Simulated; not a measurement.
# LiRh (P-6m2): which magnetic order lies lowest

Method: DFT PBE, scalar-relativistic, plane waves, PAW.

## Step 1: The system as given

It takes space group P-6m2 (No. 187, hexagonal). Conventional cell: a = 2.668 Å, b = 2.668 Å, c = 4.355 Å, α = 90.00°, β = 90.00°, γ = 120.00°. Li (site symmetry -6m2) has 6 Rh at 2.67 Å and 6 Li at 2.67 Å as nearest neighbours. Rh (site symmetry -6m2) has 6 Li at 2.67 Å and 6 Rh at 2.67 Å as nearest neighbours.

Structure file:

```cif
data_structure
_symmetry_space_group_name_H-M 'P 1'
_symmetry_Int_Tables_number 1
_cell_length_a 2.6680
_cell_length_b 2.6680
_cell_length_c 4.3546
_cell_angle_alpha 90.000
_cell_angle_beta 90.000
_cell_angle_gamma 120.000
_cell_volume 26.84
loop_
_atom_site_label
_atom_site_type_symbol
_atom_site_fract_x
_atom_site_fract_y
_atom_site_fract_z
_atom_site_occupancy
Li1 Li 0.00000 0.00000 0.50000 1
Rh1 Rh 0.66667 0.33333 0.00000 1
```

An earlier run at PBE left this cell at 13.422 Å³/atom and 0.00 GPa (8×8×4 mesh).

## Step 2: Ferromagnetic, larger cell

input.yaml reads:

```yaml
crystal:
  lattice:
    - [2.6679812587, 0.0, 0.0]
    - [-1.3339906294, 2.3105395469, 0.0]
    - [0.0, 0.0, 8.7091949309]
  atoms:
    - { symbol: Li, position: [0.0, 0.0, 0.25] }
    - { symbol: Rh, position: [0.6666666667, 0.3333333333, 0.0], spin: 1.0 }
    - { symbol: Li, position: [0.0, 0.0, 0.75] }
    - { symbol: Rh, position: [0.6666666667, 0.3333333333, 0.5], spin: 1.0 }
basis:
  ecutwfc: 300
  ecutrho_ratio: 4
kpoints:
  mp_grid: { grid: [8, 8, 2] }
hamiltonian:
  xc: pbe
scf:
  occupations: { method: gaussian, width: 0.05 }
  lower_state_search: "off"
output:
  forces: true
  stress: true
  eigenvalues: true
  populations: true
magnetization:
  spin_polarized: true
```

The run is started by

```sh
$ dft run input.yaml --threads 1 --pin off --max-ram 2560MiB --backend cpu --events-out ev --progress --plain --runs-dir out
```

Q: Estimate wall time and peak memory on 1 thread of Intel Xeon Platinum 8559C (Emerald Rapids), shared host.

About 16 s, with a peak of 0.48 GiB.
